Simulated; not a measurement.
# RaTe (CsCl type): a single-point run

Aim: a sound single-point run of RaTe (CsCl type). The structure is shown as the input types it.

Method: DFT r2SCAN, scalar-relativistic, plane waves, PAW.

2 further runs of the same task are left out: 1 that didn't finish, 1 set aside as unsound or not needed.

## Step 1: Starting point

It takes space group Pm-3m (No. 221, cubic). The conventional cell has a = 4.345 Å, b = 4.345 Å, c = 4.345 Å, α = 90.00°, β = 90.00°, γ = 90.00°. Around Ra (site symmetry m-3m) lie 8 Te at 3.76 Å. Around Te (site symmetry m-3m) lie 8 Ra at 3.76 Å.

Structure file:

```cif
data_structure
_symmetry_space_group_name_H-M 'P 1'
_symmetry_Int_Tables_number 1
_cell_length_a 4.3455
_cell_length_b 4.3455
_cell_length_c 4.3455
_cell_angle_alpha 90.000
_cell_angle_beta 90.000
_cell_angle_gamma 90.000
_cell_volume 82.06
loop_
_atom_site_label
_atom_site_type_symbol
_atom_site_fract_x
_atom_site_fract_y
_atom_site_fract_z
_atom_site_occupancy
Ra1 Ra 0.00000 0.00000 0.00000 1
Te1 Te 0.50000 0.50000 0.50000 1
```

## Step 2: Input and run

Contents of input.yaml:

```yaml
crystal:
  lattice:
    - [4.3454612325, 0.0, 0.0]
    - [0.0, 4.3454612325, 0.0]
    - [0.0, 0.0, 4.3454612325]
  atoms:
    - { symbol: Ra, position: [0.0, 0.0, 0.0] }
    - { symbol: Te, position: [0.5, 0.5, 0.5] }
basis:
  ecutwfc: 600
  ecutrho_ratio: 5
kpoints:
  mp_grid: { grid: [6, 6, 6] }
hamiltonian:
  xc: r2scan
scf:
  occupations: { method: fermi_dirac, width: 0.3 }
  n_extra_bands: 0
  max_iter: 60
output:
  forces: true
  stress: true
```

Started as:

```console
dft run input.yaml --threads 2 --pin off --max-ram 3072MiB --backend cpu --events-out ev --progress --plain --runs-dir out
```

Output:

```text
Error: inconsistent input (scf.n_extra_bands, scf.occupations.method): n_bands = 18 leaves no empty band above the 18 bands per channel that the deck's 36 electrons occupy, and the occupations search for the Fermi level (a smearing at a finite width, or tetrahedra): a level found among occupied bands alone can fill a metal as an insulator; raise scf.n_extra_bands until at least 19 bands are solved (omitted, it auto-derives to 24) (see scf.n_extra_bands in the input reference)
```

Wall time 0.1 s (2 threads of Arm Neoverse V2, shared host); peak memory 0.09 GiB.

## Step 3: What went wrong

The run ended at the input check. The line that matters: «inconsistent input (scf.n_extra_bands, scf.occupations.method): n_bands = 18 leaves no empty band above the 18 bands per channel that the deck's 36 electrons occupy ...»

The suspect setting: scf.occupations.method is fermi_dirac; scf.occupations.width is 0.3; scf.n_extra_bands is 0. The band count leaves no room above the highest filled state.


## Step 4: Second try

Other changes include scf.max_iter, output requests.

Changes to input.yaml since step 2:

```diff
@@ -16,5 +16,3 @@
 scf:
-  occupations: { method: fermi_dirac, width: 0.3 }
-  n_extra_bands: 0
-  max_iter: 60
+  occupations: { method: gaussian, width: 0.05 }
 output:
@@ -22 +20,2 @@
   stress: true
+  eigenvalues: true
```

Started as:

```console
dft run input.yaml --threads 2 --pin off --max-ram 3072MiB --backend cpu --events-out ev --progress --plain --runs-dir out
```

The main lines of its log:

```text
[...]
Basis set: ecut = 600 eV, 2777 PW (Γ), exchange–correlation on 160×160×160 points (64 copies of the dense FFT grid, shifted against one another)
[...]
k-points: 20 of 216
[...]
SCF iter   1: F=—  HF=-22366.740822 eV  |F-HF|=—  |Δ(HF+E_count)|=         —  Δρ=4.02e-2  dr2=2.55e0  dr2_τ=3.53e-3  ethr=3.10e-3  ⟨swp⟩=8.8  Hψ=2616  notcnv=0
preconditioner: auto → Resta (q_TF=auto, 2.378 Å⁻¹)  ε∞=2.9  [insulator: Δε(μ)=0.279 eV  Ē_g=11.126 eV  σ=0.050 eV  W_gap=1.00  n_scr=18 (ndim 8)  ℏωp=15.3 eV  f_vac=0.000  D(μ)=0.00/eV (n_scr^D=0)  ε∞_Penn≈2.9]
SCF iter   2: F=—  HF=-22366.033568 eV  |F-HF|=—  |Δ(HF+E_count)|=   7.07e-1  Δρ=1.57e-2  dr2=3.13e-1  dr2_τ=2.40e-3  ethr=3.10e-3  ⟨swp⟩=3.6  Hψ=1032  notcnv=0
[...]
SCF iter   6: F=—  HF=-22365.981890 eV  |F-HF|=—  |Δ(HF+E_count)|=   2.47e-5  Δρ=3.70e-5  dr2=1.61e-6  dr2_τ=3.16e-8  ethr=1.31e-7  ⟨swp⟩=2.1  Hψ=600  notcnv=0
SCF iter   7: F=-22365.981890 eV  HF=-22365.981890 eV  |F-HF|=2.69e-8  |Δ(HF+E_count)|=   3.55e-7  Δρ=5.84e-6  dr2=2.60e-8  dr2_τ=9.45e-10  ethr=2.78e-10  ⟨swp⟩=9.2  Hψ=2803  notcnv=0
[...]
SCF converged after 7 iterations
Free energy (F): -22365.981890 eV
[...]
E sigma→0 (E₀):  -22365.981890 eV
Fermi energy:    10.057734 eV
[...]
  P = ⅓ Tr σ = 0.0046 GPa (0.046 kbar)
[...]
```

It took 4.1 s on 2 threads of Arm Neoverse V2, shared host; peak memory 0.76 GiB.

## Step 5: Summary of results

| quantity | value |
| --- | --- |
| first try | refused |
| cause | too few bands |
| second try | converged, 7 SCF cycles |
| energy (zero set by the potentials) | -22365.9819 eV |
| pressure | 0.00 GPa |
| gap on the mesh | 1.61 eV |
| largest force | 0.000 eV/Å |

The mended input goes through in 7 SCF cycles. The gap of the reference lacks spin-orbit coupling, though the cell holds Te and Ra.

These are semilocal Kohn-Sham gaps, which aren't the measured quantity. Such gaps usually fall short of the measured ones; spin-orbit coupling, left out here, narrows gaps with Te, so the two errors partly cancel.
